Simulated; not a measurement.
# ClFH4O2SiTi: molecular dynamics, part 2 of 2

The plan is to follow the molecule's vibrations and see whether its bonds hold. The start is relaxed first. Runs: 150 steps of 0.25 fs under a Langevin thermostat at 300 K; 40 steps of 2 fs at constant energy, with velocities drawn for 300 K.

RKS PBE0-D4/def2-SVP. The steps go on from the part before.

### Step 5. What the atoms did

One step in 11; energies are changes from step 0:

```
time (fs)  T (K)  potential energy change (meV/atom)
      0.0    270                                 0.0
      2.8    244                                 4.5
      5.5    250                                10.5
      8.2    211                                16.9
     11.0    236                                20.9
     13.8    255                                18.1
     16.5    262                                17.9
     19.2    360                                10.4
     22.0    328                                16.5
     24.8    366                                20.3
     27.5    336                                24.0
     30.2    222                                34.4
     33.0    323                                41.0
     35.8    345                                41.4
     37.5    398                                36.7
```

time (fs), T (K) and a bar:
```
      0.0        270 ############
      1.8        244 ########
      3.2        250 #########
      5.0        254 ##########
      6.5        274 ############
      8.2        211 ####
      9.8        175 
     11.5        246 #########
     13.0        252 #########
     14.8        269 ############
     16.2        286 ##############
     18.0        349 #####################
     19.5        360 #######################
     21.2        341 ####################
     22.8        316 #################
     24.5        369 ########################
     26.0        420 ##############################
     27.8        312 #################
     29.2        271 ############
     31.0        276 ############
     32.5        294 ###############
     34.2        250 #########
     35.8        345 #####################
     37.5        398 ###########################
```

### Step 6. Positions and forces

Positions (Å) and forces (eV/Å):

```xyz
10
time_fs=4.8 T=268 dE=0.0856
Ti   -0.132   -0.063   -0.150    0.391    0.082   -0.037
O    -0.814   -0.103    1.464   -0.035   -0.193    0.202
Si   -1.424   -0.465    2.992    1.087    0.548    0.486
H    -2.479   -1.490    2.861   -0.224   -0.030    0.018
H    -0.299   -0.955    3.917   -0.515    0.048   -0.568
H    -1.843    0.855    3.591   -0.254   -0.367   -0.156
F     1.620    0.084   -0.094   -0.578    0.011    0.006
O    -0.822    1.283   -1.041   -0.886    0.502   -0.112
H    -1.652    1.806   -1.132    1.024   -0.666    0.161
Cl   -0.668   -1.977   -1.107   -0.009    0.065    0.000
10
time_fs=9.5 T=176 dE=0.2134
Ti   -0.137   -0.051   -0.161    0.268   -0.092    0.164
O    -0.838   -0.096    1.450    0.053   -0.179    0.254
Si   -1.427   -0.484    2.987    0.044   -0.381   -0.496
H    -2.480   -1.605    2.805    0.592    0.835    0.262
H    -0.333   -0.832    3.921    0.299   -0.620   -0.123
H    -1.809    0.771    3.647   -0.794    0.362   -0.077
F     1.621    0.060   -0.107   -0.640    0.079    0.015
O    -0.839    1.289   -1.043    1.171   -0.769    0.146
H    -1.610    1.804   -1.203   -0.988    0.637   -0.150
Cl   -0.673   -1.974   -1.105   -0.005    0.126    0.005
10
time_fs=14.0 T=248 dE=0.1824
Ti   -0.142   -0.037   -0.169    0.240   -0.683    0.681
O    -0.855   -0.087    1.447    0.221    0.063    0.094
Si   -1.422   -0.496    2.982    0.691    1.008   -0.022
H    -2.377   -1.569    2.758   -0.596   -0.380    0.127
H    -0.333   -0.877    3.897    0.432   -0.512   -0.057
H    -1.876    0.726    3.739   -0.463   -0.145   -0.488
F     1.613    0.021   -0.113   -0.487    0.202    0.008
O    -0.849    1.281   -1.038   -0.505    0.732   -0.512
H    -1.617    1.839   -1.253    0.512   -0.391    0.192
Cl   -0.669   -1.965   -1.107   -0.045    0.107   -0.023
10
time_fs=18.8 T=342 dE=0.1117
Ti   -0.145   -0.028   -0.172   -0.060   -0.690    0.526
O    -0.863   -0.076    1.438    0.150    0.119    0.425
Si   -1.418   -0.504    2.975    0.940    0.137    0.217
H    -2.343   -1.609    2.763   -0.534   -0.419   -0.004
H    -0.286   -0.994    3.878   -0.318    0.228   -0.505
H    -2.055    0.641    3.705    0.001   -0.029   -0.316
F     1.601   -0.021   -0.124   -0.139    0.309    0.033
O    -0.864    1.278   -1.055    0.090    0.361   -0.344
H    -1.634    1.798   -1.296   -0.025    0.004    0.037
Cl   -0.669   -1.945   -1.109   -0.105   -0.018   -0.069
10
time_fs=23.5 T=317 dE=0.2007
Ti   -0.148   -0.015   -0.168   -0.229   -0.551   -0.272
O    -0.861   -0.059    1.422   -0.330   -0.099    1.265
Si   -1.412   -0.520    2.972   -0.589   -1.452   -1.048
H    -2.410   -1.749    2.814    0.865    1.149    0.061
H    -0.233   -1.038    3.737   -0.132    0.323    0.061
H    -2.177    0.591    3.600    0.215    0.111    0.042
F     1.592   -0.059   -0.142    0.118    0.386    0.086
O    -0.877    1.284   -1.077   -0.340    0.583   -0.331
H    -1.679    1.801   -1.271    0.565   -0.389    0.193
Cl   -0.679   -1.929   -1.107   -0.142   -0.060   -0.056
10
time_fs=28.0 T=323 dE=0.2625
Ti   -0.156    0.002   -0.164   -0.164   -0.734   -0.076
O    -0.869   -0.059    1.434   -0.293   -0.068    0.277
Si   -1.415   -0.550    2.972    0.243    0.358   -1.316
H    -2.362   -1.665    2.928   -0.262   -0.528   -0.222
H    -0.148   -1.015    3.543    0.181    0.104    0.805
H    -2.230    0.572    3.496    0.335    0.240    0.414
F     1.593   -0.088   -0.157   -0.190    0.455    0.105
O    -0.883    1.299   -1.097    0.264    0.115   -0.041
H    -1.694    1.807   -1.185    0.018   -0.025    0.043
Cl   -0.694   -1.921   -1.106   -0.131    0.083    0.011
10
time_fs=32.8 T=318 dE=0.4041
Ti   -0.163    0.021   -0.157    0.340   -1.262    0.272
O    -0.880   -0.064    1.456   -0.004    0.112   -0.904
Si   -1.411   -0.577    2.968    1.448    0.072   -0.559
H    -2.382   -1.677    2.943   -0.124   -0.498   -0.142
H    -0.015   -1.025    3.486   -1.196    0.355    0.467
H    -2.191    0.588    3.445    0.255    0.179    0.627
F     1.603   -0.103   -0.181   -0.757    0.524    0.146
O    -0.864    1.323   -1.101   -0.250    0.375    0.011
H    -1.712    1.795   -1.085    0.391   -0.193   -0.016
Cl   -0.710   -1.922   -1.093   -0.102    0.337    0.098
10
time_fs=37.5 T=398 dE=0.3666
Ti   -0.168    0.042   -0.159    0.246   -1.840    0.867
O    -0.893   -0.059    1.482    0.479    0.501   -2.145
Si   -1.404   -0.595    2.964    0.274   -0.024    0.081
H    -2.391   -1.717    2.906    0.114    0.000   -0.093
H    -0.069   -1.072    3.494   -0.604    0.180    0.594
H    -2.135    0.601    3.517    0.357   -0.294    0.403
F     1.590   -0.099   -0.210   -0.721    0.537    0.165
O    -0.840    1.351   -1.113    0.547   -0.074   -0.029
H    -1.675    1.771   -0.933   -0.633    0.426   -0.006
Cl   -0.725   -1.926   -1.074   -0.058    0.588    0.162
```

Reading of run 1. Against a set 300 K the second half averages 327 K with a spread of 51 K. The bonds all hold.

### Step 7. Run 2

40 steps of 2 fs at constant energy, with velocities drawn for 300 K, from the relaxed start.

Input file input.yaml:

```yaml
crystal:
  periodic: [false, false, false]
  atoms:
    - { symbol: Ti, position_ang: [-0.127824, -0.07412, -0.14339] }
    - { symbol: O, position_ang: [-0.788687, -0.098999, 1.480003] }
    - { symbol: Si, position_ang: [-1.410098, -0.445264, 2.996622] }
    - { symbol: H, position_ang: [-2.55051, -1.392928, 2.845082] }
    - { symbol: H, position_ang: [-0.34089, -1.053662, 3.836646] }
    - { symbol: H, position_ang: [-1.883593, 0.826437, 3.614072] }
    - { symbol: F, position_ang: [1.601475, 0.102525, -0.081425] }
    - { symbol: O, position_ang: [-0.806455, 1.270848, -1.04091] }
    - { symbol: H, position_ang: [-1.587308, 1.830916, -0.99854] }
    - { symbol: Cl, position_ang: [-0.66611, -1.977654, -1.114862] }
basis:
  gaussian: { orbitals: def2-SVP }
hamiltonian:
  xc: pbe0
  dispersion: d4
md:
  timestep: 2.0
  n_steps: 40
  ensemble: nve
  temperature: 300.0
  initial_velocities: maxwell_boltzmann
  seed: 904760
```

Started as:

```sh
$ dft run input.yaml --threads 4 --pin off --max-ram 5120MiB --backend cpu --events-out ev --progress --plain --runs-dir out
```

The log of the run, cut to the lines that bear on the results:

```text
Warning: RAYON_NUM_THREADS=4 ignored (pool sized by the plan → 4); use --threads N
[...]
Functional definition: PBE0
[...]
1382 factors; integrals over basis functions are off by at most 2.4e-4 eV
[...]
mean field -50364.79620940 eV, -1850.8721222104 hartree, gradient 1.2e-5 eV, S^2 0.000000; 0 other end points of the search recorded, 0 dependent functions left out
[...]
reference -50364.79628510 eV, -1850.8721249925 hartree; 41, 41 occupied and 88, 88 virtual orbitals, 1382 factors
md step     0: t =     0.00 fs  T =   300.0 K  F+E_penalty+E_count = -50365.02440481 eV  E_kin = 0.310224 eV  conserved = -50364.71418081 eV  (31 SCF iters)
[...]
md step    10: t =    20.00 fs  T =   151.0 K  F+E_penalty+E_count = -50364.85902479 eV  E_kin = 0.156121 eV  conserved = -50364.70290342 eV  (36 SCF iters, 5 dispersion substeps)
[...]
Total energy: -50364.93450751 eV, -1850.8772045722 hartree
Atom 0 at    -0.140188    -0.042489    -0.162568 Å, force    -0.203058    -0.155529     0.287031 eV/Å
Atom 1 at    -0.715353    -0.033700     1.497585 Å, force     0.086956    -0.030001    -0.130283 eV/Å
Atom 2 at    -1.417807    -0.521065     2.940481 Å, force     0.510125     0.125116     0.362492 eV/Å
Atom 3 at    -2.777636    -0.928008     2.552518 Å, force    -0.438393    -0.076112     0.184247 eV/Å
Atom 4 at    -0.686462    -1.713557     3.558890 Å, force    -0.227425     0.576025    -0.286866 eV/Å
Atom 5 at    -1.391406     0.681432     3.881726 Å, force    -0.081873    -0.572690    -0.319475 eV/Å
Atom 6 at     1.567801     0.134262    -0.092803 Å, force     0.541270     0.006700    -0.084130 eV/Å
Atom 7 at    -0.766643     1.324453    -1.078201 Å, force     0.278933    -0.391404     0.016487 eV/Å
Atom 8 at    -1.609778     1.768548    -1.092537 Å, force    -0.452251     0.308397    -0.032789 eV/Å
Atom 9 at    -0.673398    -2.019542    -1.018217 Å, force    -0.014283     0.209498     0.003287 eV/Å
Dipole moment:    -0.534868     0.330062     0.332514 e Å
```

Wall time 1.8 min (4 threads of Intel Xeon at 2.80GHz (Skylake/Cascade Lake), shared host); peak memory 0.39 GiB.

### Step 8. The trajectory

One step in 3; energies are changes from step 0:

```
time (fs)  T (K)  potential energy change (meV/atom)  total energy change (meV/atom)
      0.0    300                                 0.0                            0.00
      6.0    246                                 6.8                            1.20
     12.0    162                                15.8                            1.54
     18.0    108                                22.4                            2.49
     24.0     75                                25.7                            2.38
     30.0    112                                20.0                            0.57
     36.0    132                                18.4                            1.01
     42.0    150                                16.6                            1.04
     48.0    162                                15.7                            1.42
     54.0    136                                19.5                            2.52
     60.0    146                                17.6                            1.69
     66.0    184                                13.9                            1.82
     72.0    241                                 6.3                            0.16
     78.0    228                                 8.3                            0.86
     80.0    222                                 9.0                            0.96
```

time (fs), T (K) and a bar:
```
      0.0        300 ##############################
      4.0        209 ###################
      6.0        246 ########################
     10.0        146 ############
     14.0        205 ###################
     18.0        108 #######
     20.0        151 ############
     24.0         75 ###
     28.0        125 #########
     32.0         49 
     34.0        101 ######
     38.0         83 ####
     42.0        150 ############
     46.0        117 ########
     48.0        162 #############
     52.0        179 ################
     56.0        192 #################
     60.0        146 ############
     62.0        143 ###########
     66.0        184 ################
     70.0        188 #################
     74.0        185 ################
     76.0        168 ##############
     80.0        222 #####################
```

### Step 9. Snapshots as a file

Extended XYZ, with forces in eV/Å:

```xyz
10
time_fs=10.0 T=146 dE=0.1846
Ti   -0.110   -0.071   -0.133    0.114    0.224   -1.040
O    -0.829   -0.095    1.429   -0.372   -0.085    0.948
Si   -1.414   -0.450    2.957    1.595    0.912    1.004
H    -2.545   -1.357    2.885   -0.647   -0.356   -0.075
H    -0.223   -1.146    3.686   -0.929    0.497   -0.318
H    -1.761    0.913    3.636    0.142   -1.058   -0.417
F     1.633    0.090   -0.094   -0.148    0.047    0.096
O    -0.859    1.254   -0.990   -0.530    0.831   -0.256
H    -1.544    1.956   -1.048    0.775   -0.873    0.141
Cl   -0.670   -1.970   -1.087    0.001   -0.139   -0.082
10
time_fs=20.0 T=151 dE=0.1654
Ti   -0.091   -0.064   -0.140   -0.376    0.046   -0.262
O    -0.882   -0.094    1.416    0.534    0.147   -0.500
Si   -1.401   -0.452    2.927   -0.965   -0.677    0.585
H    -2.661   -1.300    2.885    0.422    0.236   -0.073
H    -0.329   -1.167    3.618    0.371   -0.320    0.328
H    -1.705    0.790    3.637   -0.113    0.518    0.273
F     1.656    0.081   -0.102   -0.258    0.093    0.107
O    -0.900    1.242   -0.949    1.129   -0.834   -0.262
H    -1.472    1.981   -1.033   -0.796    0.928   -0.051
Cl   -0.674   -1.966   -1.061    0.052   -0.137   -0.145
10
time_fs=30.0 T=112 dE=0.1998
Ti   -0.079   -0.057   -0.153   -0.554   -0.233    0.158
O    -0.909   -0.087    1.388    0.687    0.017    0.237
Si   -1.398   -0.462    2.927   -1.174   -0.469   -0.255
H    -2.705   -1.224    2.818    0.398    0.124    0.052
H    -0.406   -1.250    3.644    0.536   -0.404    0.227
H    -1.661    0.760    3.675   -0.047    0.641    0.302
F     1.668    0.075   -0.105   -0.151    0.141    0.100
O    -0.916    1.236   -0.932    0.154    0.637   -0.645
H    -1.482    2.016   -0.965    0.094   -0.245    0.061
Cl   -0.677   -1.966   -1.039    0.059   -0.210   -0.237
10
time_fs=40.0 T=73 dE=0.2586
Ti   -0.077   -0.053   -0.164   -0.552   -0.037    0.148
O    -0.897   -0.078    1.376    0.341   -0.146    1.056
Si   -1.413   -0.477    2.938    1.364    0.726    0.448
H    -2.669   -1.183    2.784   -0.733   -0.323    0.058
H    -0.373   -1.404    3.639   -0.680    0.701   -0.495
H    -1.567    0.858    3.734    0.069   -1.004   -0.524
F     1.671    0.077   -0.102   -0.185    0.139    0.067
O    -0.914    1.254   -0.951   -0.279    1.062   -0.413
H    -1.538    2.003   -0.843    0.620   -0.859   -0.060
Cl   -0.678   -1.971   -1.024    0.035   -0.258   -0.286
10
time_fs=50.0 T=219 dE=0.0931
Ti   -0.088   -0.050   -0.170   -0.445    0.145    0.489
O    -0.861   -0.076    1.413    0.356    0.093   -0.257
Si   -1.420   -0.487    2.938    0.195   -0.070    0.021
H    -2.758   -1.150    2.842    0.087    0.103   -0.031
H    -0.424   -1.426    3.536   -0.101    0.037    0.065
H    -1.498    0.773    3.737   -0.068   -0.090    0.007
F     1.664    0.086   -0.097   -0.451    0.091   -0.018
O    -0.892    1.290   -0.999    1.273   -0.908   -0.379
H    -1.574    1.866   -0.696   -0.886    0.704    0.329
Cl   -0.678   -1.983   -1.016    0.039   -0.104   -0.225
10
time_fs=60.0 T=146 dE=0.1757
Ti   -0.106   -0.045   -0.168    0.072   -0.059    0.145
O    -0.806   -0.070    1.442   -0.010    0.210   -0.367
Si   -1.420   -0.499    2.936   -1.206   -0.415   -0.729
H    -2.842   -1.063    2.866    0.658    0.173   -0.214
H    -0.519   -1.450    3.509    0.703   -0.899    0.509
H    -1.488    0.666    3.764   -0.003    1.079    0.659
F     1.636    0.100   -0.092   -0.326    0.050   -0.066
O    -0.848    1.319   -1.047    0.014   -0.330    0.474
H    -1.620    1.706   -0.607    0.067    0.113   -0.288
Cl   -0.677   -1.998   -1.014    0.030    0.079   -0.124
10
time_fs=70.0 T=188 dE=0.1337
Ti   -0.123   -0.041   -0.164    0.043   -0.313   -0.232
O    -0.753   -0.053    1.458   -0.345    0.015    0.591
Si   -1.422   -0.512    2.940    0.949    0.351    0.607
H    -2.789   -0.987    2.696   -0.398   -0.137   -0.042
H    -0.569   -1.628    3.570   -0.447    0.627   -0.357
H    -1.439    0.732    3.856    0.012   -0.741   -0.517
F     1.593    0.116   -0.091    0.378    0.054   -0.068
O    -0.799    1.327   -1.072   -1.220    0.202    0.664
H    -1.667    1.671   -0.739    1.028   -0.220   -0.595
Cl   -0.675   -2.011   -1.015   -0.001    0.160   -0.053
10
time_fs=80.0 T=222 dE=0.0900
Ti   -0.140   -0.043   -0.163   -0.203   -0.155    0.287
O    -0.715   -0.034    1.498    0.087   -0.030   -0.130
Si   -1.418   -0.521    2.941    0.510    0.125    0.362
H    -2.778   -0.928    2.553   -0.438   -0.076    0.184
H    -0.686   -1.714    3.559   -0.227    0.576   -0.287
H    -1.391    0.681    3.882   -0.082   -0.573   -0.320
F     1.568    0.134   -0.093    0.541    0.007   -0.084
O    -0.767    1.325   -1.078    0.279   -0.391    0.017
H    -1.610    1.768   -1.093   -0.452    0.308   -0.033
Cl   -0.673   -2.019   -1.018   -0.014    0.209    0.003
```

On run 2: The temperature starts at 300 K and averages 175 K in the second half, where it ranges from 73 to 241 K; a mean near half the start is what vibrations about a minimum give, since they share energy equally between motion and strain. The total energy strays from its start by at most 2.84 meV/atom, 17 % of the mean kinetic energy, which is poor: the step of 2 fs is too long for the fastest motion. No bond forms or breaks.

### Step 10. Outcome

What follows sums up all 2 parts.

```
                                 quantity                                    value
                  relaxation of the start                 13 moves, 1.242 eV lower
                            run 1: length                     150 steps of 0.25 fs
  run 1: temperature, first and last step                            270 and 398 K
          run 1: temperature, second half            mean 327 K, from 222 to 438 K
     run 1: potential energy, second half  +28 meV/atom from this run's first step
            run 1: bonds formed or broken                                        0
                            run 2: length                         40 steps of 2 fs
  run 2: temperature, first and last step                            300 and 222 K
          run 2: temperature, second half             mean 175 K, from 73 to 241 K
     run 2: potential energy, second half  +14 meV/atom from this run's first step
run 2: largest change of the total energy                            2.84 meV/atom
            run 2: bonds formed or broken                                        0
```

What this shows: Mean temperatures of the second halves: 327 K, 175 K. No bond formed or broke in any run. A run of 80 fs with 10 atoms shows the motion but fixes no equilibrium value. The nuclei move classically, without zero-point motion, which matters most for hydrogen.
